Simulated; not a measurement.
# GdSi3 (AuCu3 type): the equilibrium volume

At what volume is GdSi3 (AuCu3 type) free of pressure? The start comes from a prototype table, not from a measured structure.

Method: DFT PBEsol, scalar-relativistic, plane waves, PAW.

## (1) Starting point

Symmetry: Pm-3m, No. 221, cubic system. The conventional cell has a = 4.220 Å, b = 4.220 Å, c = 4.220 Å, α = 90.00°, β = 90.00°, γ = 90.00°. Gd (site symmetry m-3m) is surrounded by 12 Si at 2.98 Å. Around Si (site symmetry 4/mmm) lie 4 Gd at 2.98 Å and 8 Si at 2.98 Å.

Structure file:

```
CELL_PARAMETERS angstrom
4.22009 0.00000 0.00000
0.00000 4.22009 0.00000
0.00000 0.00000 4.22009
ATOMIC_POSITIONS crystal
Gd 0.00000 0.00000 0.00000
Si 0.00000 0.50000 0.50000
Si 0.50000 0.50000 0.00000
Si 0.50000 0.00000 0.50000
```

The moments start at Gd 7.00 μB.

## (2) At the starting volume

Input file input.yaml:

```yaml
crystal:
  lattice:
    - [4.2200932293, 0.0, 0.0]
    - [0.0, 4.2200932293, 0.0]
    - [0.0, 0.0, 4.2200932293]
  atoms:
    - { symbol: Gd, position: [0.0, 0.0, 0.0], spin: 7.0 }
    - { symbol: Si, position: [0.0, 0.5, 0.5] }
    - { symbol: Si, position: [0.5, 0.5, 0.0] }
    - { symbol: Si, position: [0.5, 0.0, 0.5] }
basis:
  ecutwfc: 420
  ecutrho_ratio: 4
kpoints:
  mp_grid: { grid: [8, 8, 8] }
hamiltonian:
  xc: pbesol
scf:
  occupations: { method: gaussian, width: 0.05 }
output:
  forces: true
  stress: true
  eigenvalues: true
  populations: true
magnetization:
  spin_polarized: true
```

Run with:

```bash
$ dft run input.yaml --threads 4 --pin off --max-ram 8192MiB --backend cpu --events-out ev --progress --plain --runs-dir out
```

What it wrote (excerpt; [...] marks lines left out):

```text
Warning: RAYON_NUM_THREADS=4 ignored (pool sized by the plan → 4); use --threads N
Gd: projections on atomic orbitals take those of the free atom [Kr 4d10] 4f7 5s2 5p6 5d1 6s2, of charge +0.00 (hamiltonian.pseudopotentials.projection_atoms); the dataset's partial waves leave at most 2.5e-4 of an orbital's norm unspanned inside its sphere
[...]
Pseudopotentials: kind: paw
Pseudopotential: Gd, paw, valence charge 18, recommended cutoff 420 eV (normal), Gd.paw
Pseudopotential: Si, paw, valence charge 4, recommended cutoff 420 eV (normal), Si.paw
Functional definition: PBEsol
[...]
Crystal: 4 atoms, lattice volume = 75.156 Å³
Basis set: ecut = 420 eV, 1419 PW (Γ), exchange–correlation on 60×60×60 points (8 copies of the dense FFT grid, shifted against one another)
Bands: 23, of which v1, the nominal top of the filled ones, is band 15 counted from 1 (14 counted from 0)
Symmetry: 48 space group operations
Space group: Pm-3m (ITA 221), of the structure as read, at distance tolerance 4.2e-5 Å
Magnetic group: BNS 221.92 (UNI 1594), of the structure as read, at distance tolerance 4.2e-5 Å
k-points: 35 of 512
[...]
Starting moments: Σ|m| = 7 μB on 1 of 4 sites
[...]
SCF iter   1: F=—  HF=-11093.944619 eV  |F-HF|=—  |Δ(HF+E_count)|=         —  Δρ=2.22e-2 (↑1.42e-2 ↓2.22e-2)  dr2=1.15e0  dr2_m=5.07e-2  M=6.553 μB ∫|m|=6.969 μB  β_m=0.30  ethr=3.10e-3  ⟨swp⟩=6.2  Hψ=7964  notcnv=0
[...]
SCF iter   9: F=-11093.709500 eV  HF=-11093.709500 eV  |F-HF|=2.07e-8  |Δ(HF+E_count)|=   5.62e-8  Δρ=3.84e-6 (↑1.27e-6 ↓3.84e-6)  dr2=2.20e-8  dr2_m=1.24e-9  M=6.641 μB ∫|m|=7.068 μB  ethr=1.03e-10  ⟨swp⟩=6.5  Hψ=7017  notcnv=0
[...]
SCF converged after 9 iterations
Magnetization: 6.6407 μB (18.3203 up, 11.6797 down)
Absolute magnetization: 7.0679 μB (∫|ρ↑−ρ↓|, with the PAW one-centre terms)
Spin contamination: 0.2598 ħ² per cell (⟨S²⟩ above its minimum at these occupations)
Per-site moments (μB) at R_I (Å): [(6.814070589555361, 1.2309233226169545), (-0.05347954675656954, 1.2309233226169545), (-0.05347954675657079, 1.2309233226169545), (-0.0534795467565696, 1.2309233226169545)]
Free energy (F): -11093.709500 eV
[...]
E sigma→0 (E₀):  -11093.708253 eV
Entropy (-TS):   -0.002494 eV (-0.623 meV/atom)
Fermi energy:    11.240604 eV
[...]
--- Forces (eV/Å), atoms counted from 1 ---
  atom   1  Gd    -0.00000000     0.00000000     0.00000000
  atom   2  Si     0.00000000    -0.00000000    -0.00000000
  atom   3  Si     0.00000000     0.00000000     0.00000000
  atom   4  Si     0.00000000    -0.00000000     0.00000000
[...]
--- Stress (GPa, compression-positive) ---
       -7.310627       0.000000       0.000000
        0.000000      -7.310627       0.000000
        0.000000       0.000000      -7.310627
  P = ⅓ Tr σ = -7.3106 GPa (-73.106 kbar)
--- Band table (eV; the first three rows and the last of 70) ---
[... band rows left out ...]
[...]
--- Löwdin populations: 4 sites ---
  site symbol       q [e]    m [muB]
     0     Gd     18.0844     6.8884
     1     Si      3.9140    -0.0759
     2     Si      3.9140    -0.0759
     3     Si      3.9140    -0.0759
  spilling = 0.005783 (of n_electrons = 30.000000)
```

Run time: 2.7 s. Hardware: 4 threads of Arm Neoverse V2, shared host; peak memory 0.47 GiB.

In short: volume 18.789 Å³/atom, pressure -7.31 GPa, metallic, moments in the atoms' spheres Gd 6.81; Si -0.05 μB.

## (3) Stepping to 17.873 Å³/atom

Changes to input.yaml since step 2:

```diff
@@ -2,7 +2,7 @@
   lattice:
-    - [4.2200932293, 0.0, 0.0]
-    - [0.0, 4.2200932293, 0.0]
-    - [0.0, 0.0, 4.2200932293]
+    - [4.150389304, 0.0, 0.0]
+    - [0.0, 4.150389304, 0.0]
+    - [0.0, 0.0, 4.150389304]
   atoms:
-    - { symbol: Gd, position: [0.0, 0.0, 0.0], spin: 7.0 }
+    - { symbol: Gd, position: [0.0, 0.0, 0.0], spin: 7.5 }
     - { symbol: Si, position: [0.0, 0.5, 0.5] }
```

Run with:

```bash
$ dft run input.yaml --threads 4 --pin off --max-ram 8192MiB --backend cpu --events-out ev --progress --plain --runs-dir out
```

What it wrote:

```text
Warning: RAYON_NUM_THREADS=4 ignored (pool sized by the plan → 4); use --threads N
Gd: projections on atomic orbitals take those of the free atom [Kr 4d10] 4f7 5s2 5p6 5d1 6s2, of charge +0.00 (hamiltonian.pseudopotentials.projection_atoms); the dataset's partial waves leave at most 2.5e-4 of an orbital's norm unspanned inside its sphere
Engine: dft, aarch64-unknown-linux-gnu
[... 4 set-up lines as earlier in the session ...]
  exchange = pbesol_x
  correlation = pbesol_c
Crystal: 4 atoms, lattice volume = 71.493 Å³
Basis set: ecut = 420 eV, 1365 PW (Γ), exchange–correlation on 60×60×60 points (8 copies of the dense FFT grid, shifted against one another)
Bands: 23, of which v1, the nominal top of the filled ones, is band 15 counted from 1 (14 counted from 0)
[... 2 set-up lines as earlier in the session ...]
Magnetic group: BNS 221.92 (UNI 1594), of the structure as read, at distance tolerance 4.2e-5 Å
k-points: 35 of 512
Non-local potential: Gd, projectors of the file, l = 0: 3, l = 1: 2, l = 2: 2, l = 3: 3
Non-local potential: Si, projectors of the file, l = 0: 2, l = 1: 2, l = 2: 2
PAW form: soft (Blöchl's): semilocal exchange-correlation on the pseudo side does not see the compensation charge
PAW frozen core: Gd, regenerated for the run's functional, and the local potential with it (the file was generated under x = pbe(κ = 0.804, μ = 0.2195149727645171), c = pbe(β = 0.06672455060314922))
PAW frozen core: Si, regenerated for the run's functional, and the local potential with it (the file was generated under x = pbe(κ = 0.804, μ = 0.2195149727645171), c = pbe(β = 0.06672455060314922))
PAW one-centre angular grid: Gd, 590 points (default); XC on 64 Gauss nodes
PAW one-centre angular grid: Si, 110 points (default); XC on 64 Gauss nodes
Initial density: superposition of atomic densities (chi_scale 0.1, normalization cell, long waves kept (reshape's long-wave potential 0.00 eV rms))
Starting moments: Σ|m| = 7.5 μB on 1 of 4 sites
Initial wavefunctions: pseudopotential atomic-orbital guess
Functional: x = pbesol(κ = 0.804, μ = 0.12345679012345678), c = pbesol(β = 0.046)
SCF iter   1: F=—  HF=-11094.081201 eV  |F-HF|=—  |Δ(HF+E_count)|=         —  Δρ=2.41e-2 (↑1.51e-2 ↓2.41e-2)  dr2=1.23e0  dr2_m=5.30e-2  M=6.592 μB ∫|m|=6.969 μB  β_m=0.30  ethr=3.10e-3  ⟨swp⟩=6.5  Hψ=8159  notcnv=0
Mixer restart at iter 1: flushing history
preconditioner: auto → Kerker (q_TF=auto, 2.361 Å⁻¹)  [metal: Δε(μ)=0.026 eV  Ē_g=9.681 eV  σ=0.050 eV  W_gap=0.29  n_scr=18 (ndim 8)  ℏωp=23.2 eV  f_vac=0.000  D(μ)=1.91/eV (n_scr^D=18)]
spin=Collinear: Kerker preconditioning applied to the charge; magnetization (m = ρ↑ − ρ↓) channel mixes plain (no charge-response kernel on spin).
SCF iter   2: F=—  HF=-11093.960786 eV  |F-HF|=—  |Δ(HF+E_count)|=   1.20e-1  Δρ=1.90e-2 (↑1.11e-2 ↓1.90e-2)  dr2=7.18e-1  dr2_m=4.04e-2  M=6.589 μB ∫|m|=6.978 μB  β_m=0.56  ethr=3.10e-3  ⟨swp⟩=1.5  Hψ=2481  notcnv=0  defer=32
SCF iter   3: F=—  HF=-11093.821190 eV  |F-HF|=—  |Δ(HF+E_count)|=   1.40e-1  Δρ=6.02e-3 (↑2.02e-3 ↓6.02e-3)  dr2=4.70e-2  dr2_m=3.34e-3  M=6.596 μB ∫|m|=7.016 μB  β_m=0.59  ethr=2.39e-3  ⟨swp⟩=2.4  Hψ=2834  notcnv=0  defer=93
SCF iter   4: F=—  HF=-11093.834965 eV  |F-HF|=—  |Δ(HF+E_count)|=   1.38e-2  Δρ=2.48e-3 (↑2.29e-3 ↓2.48e-3)  dr2=5.56e-3  dr2_m=2.87e-3  M=6.613 μB ∫|m|=7.029 μB  β_m=0.79  ethr=1.57e-4  ⟨swp⟩=2.6  Hψ=3666  notcnv=0  defer=94
SCF iter   5: F=—  HF=-11093.839010 eV  |F-HF|=—  |Δ(HF+E_count)|=   4.04e-3  Δρ=6.76e-4 (↑3.62e-4 ↓6.76e-4)  dr2=4.99e-4  dr2_m=1.35e-4  M=6.639 μB ∫|m|=7.039 μB  β_m=0.90  ethr=1.85e-5  ⟨swp⟩=2.2  Hψ=3088  notcnv=0  defer=93
SCF iter   6: F=—  HF=-11093.839243 eV  |F-HF|=—  |Δ(HF+E_count)|=   2.34e-4  Δρ=4.58e-5 (↑3.97e-5 ↓4.58e-5)  dr2=5.27e-6  dr2_m=7.84e-8  M=6.646 μB ∫|m|=7.042 μB  β_m=0.95  ethr=1.66e-6  ⟨swp⟩=2.0  Hψ=2672  notcnv=0  defer=93
SCF iter   7: F=—  HF=-11093.839248 eV  |F-HF|=—  |Δ(HF+E_count)|=   4.67e-6  Δρ=1.15e-5 (↑1.08e-5 ↓1.15e-5)  dr2=3.04e-7  dr2_m=7.39e-10  M=6.646 μB ∫|m|=7.042 μB  β_m=0.97  ethr=1.76e-8  ⟨swp⟩=2.2  Hψ=2611  notcnv=0  defer=93
SCF iter   8: F=—  HF=-11093.839248 eV  |F-HF|=—  |Δ(HF+E_count)|=   1.89e-8  Δρ=3.24e-6 (↑1.30e-6 ↓3.24e-6)  dr2=1.48e-8  dr2_m=9.23e-10  M=6.646 μB ∫|m|=7.042 μB  β_m=0.93  ethr=1.01e-9  ⟨swp⟩=2.7  Hψ=2470  notcnv=0  defer=93
SCF iter   9: F=-11093.839248 eV  HF=-11093.839248 eV  |F-HF|=8.37e-11  |Δ(HF+E_count)|=   3.59e-9  Δρ=5.22e-7 (↑5.22e-7 ↓4.65e-7)  dr2=5.73e-10  dr2_m=4.16e-12  M=6.646 μB ∫|m|=7.042 μB  ethr=4.92e-11  ⟨swp⟩=6.5  Hψ=6968  notcnv=0
SCF 1 converged in 9 iterations: F = -11093.839248 eV  dr2 = 5.73e-10
SCF converged after 9 iterations
Magnetization: 6.6455 μB (18.3228 up, 11.6772 down)
Absolute magnetization: 7.0415 μB (∫|ρ↑−ρ↓|, with the PAW one-centre terms)
Spin contamination: 0.2514 ħ² per cell (⟨S²⟩ above its minimum at these occupations)
Per-site moments (μB) at R_I (Å): [(6.797651992902265, 1.2105919738367874), (-0.049183233874693484, 1.2105919738367874), (-0.049183233874693956, 1.2105919738367874), (-0.04918323387469283, 1.2105919738367874)]
Free energy (F): -11093.839248 eV
Harris-Foulkes:  -11093.839248 eV  (|F-HF|=8.37e-11)
Internal energy: -11093.836521 eV  (E = F + TS)
E sigma→0 (E₀):  -11093.837885 eV
Entropy (-TS):   -0.002727 eV (-0.682 meV/atom)
Fermi energy:    11.947079 eV
--- Per-component energies (eV) ---
  E_band       = 51.627928
  E_kinetic    = 525.746284
  E_local      = -2434.067881  (includes V_loc(G=0)·N_el)
  E_nonlocal   = 369.737677
  E_hartree    = 1049.703735
  E_xc         = -398.477529
  E_vxc        = -396.520118  (∫ρ·V_xc dr)
  E_paw        = -7842.711961  (= ΣΔE_a)
  E_vpaw       = -112.676644  (= ΣTr[D̂ρ^β])
  E_aug_tail   = 0.000021  (compensation charges beyond the density's cutoff)
  E_ewald      = -2364.522721
  E_core_change = 0.755853  (= ΣΔE_core)
  E_smearing   = -0.002727  (= −TS)
  E_closure    = -0.000000  (closes the sum)
  Σ components = -11093.839248   (vs F -11093.839248, Δ=0.00e0)
--- Forces (eV/Å), atoms counted from 1 ---
  atom   1  Gd    -0.00000000     0.00000000     0.00000000
  atom   2  Si     0.00000000     0.00000000    -0.00000000
  atom   3  Si    -0.00000000    -0.00000000     0.00000000
  atom   4  Si    -0.00000000     0.00000000    -0.00000000
  max |Σ_I F_I| component: 4.80e-30 eV/Å
--- Stress (GPa, compression-positive) ---
       -3.881195      -0.000000       0.000000
       -0.000000      -3.881195       0.000000
        0.000000       0.000000      -3.881195
  P = ⅓ Tr σ = -3.8812 GPa (-38.812 kbar)
--- Band table (eV; the first three rows and the last of 70) ---
  k-point 0 ↑: bands = ["-32.3611", "-9.9326", "-9.9326", "-9.9326", "0.1756", "6.5311", "6.5311", "7.9534", "7.9534", "7.9534", "8.1053", "8.1053", "8.1053", "8.1950", "9.1160", "9.1160", "9.1160", "13.1686", "13.1686", "13.1686", "13.3360", "14.2697", "14.2697"]
  k-point 1 ↑: bands = ["-32.3605", "-9.9598", "-9.9301", "-9.9301", "0.3342", "5.9725", "6.6377", "7.9701", "7.9701", "8.0425", "8.1089", "8.1089", "8.1205", "8.1924", "9.0559", "9.0559", "9.4056", "12.5811", "12.5811", "12.8446", "13.2434", "13.8436", "15.1168"]
  k-point 2 ↑: bands = ["-32.3589", "-10.0243", "-9.9239", "-9.9239", "0.7921", "4.8547", "6.9326", "8.0200", "8.0200", "8.1100", "8.1195", "8.1195", "8.1863", "8.1870", "8.8778", "8.8778", "10.1833", "11.3245", "12.0665", "12.0665", "13.4410", "14.7884", "15.3997"]
  k-point 34 ↓: bands = ["-29.3794", "-7.9773", "-7.9773", "-7.9773", "4.2421", "4.2421", "4.2421", "6.0536", "8.6825", "8.6825", "8.6825", "13.0967", "13.0967", "13.0967", "13.2135", "13.2135", "13.2135", "13.3318", "13.9667", "16.4422", "16.4422", "17.8613", "17.8613"]
--- Löwdin populations: 4 sites ---
  site symbol       q [e]    m [muB]
     0     Gd     18.1771     6.8788
     1     Si      3.8795    -0.0708
     2     Si      3.8795    -0.0708
     3     Si      3.8795    -0.0708
  spilling = 0.006147 (of n_electrons = 30.000000)
```

Run time: 2.6 s. Hardware: 4 threads of Arm Neoverse V2, shared host; peak memory 0.47 GiB.

Read off: volume 17.873 Å³/atom, pressure -3.88 GPa, a metal on this mesh, moments in the atoms' spheres Gd 6.80 μB.

(Part 1 of 2 ends here.)
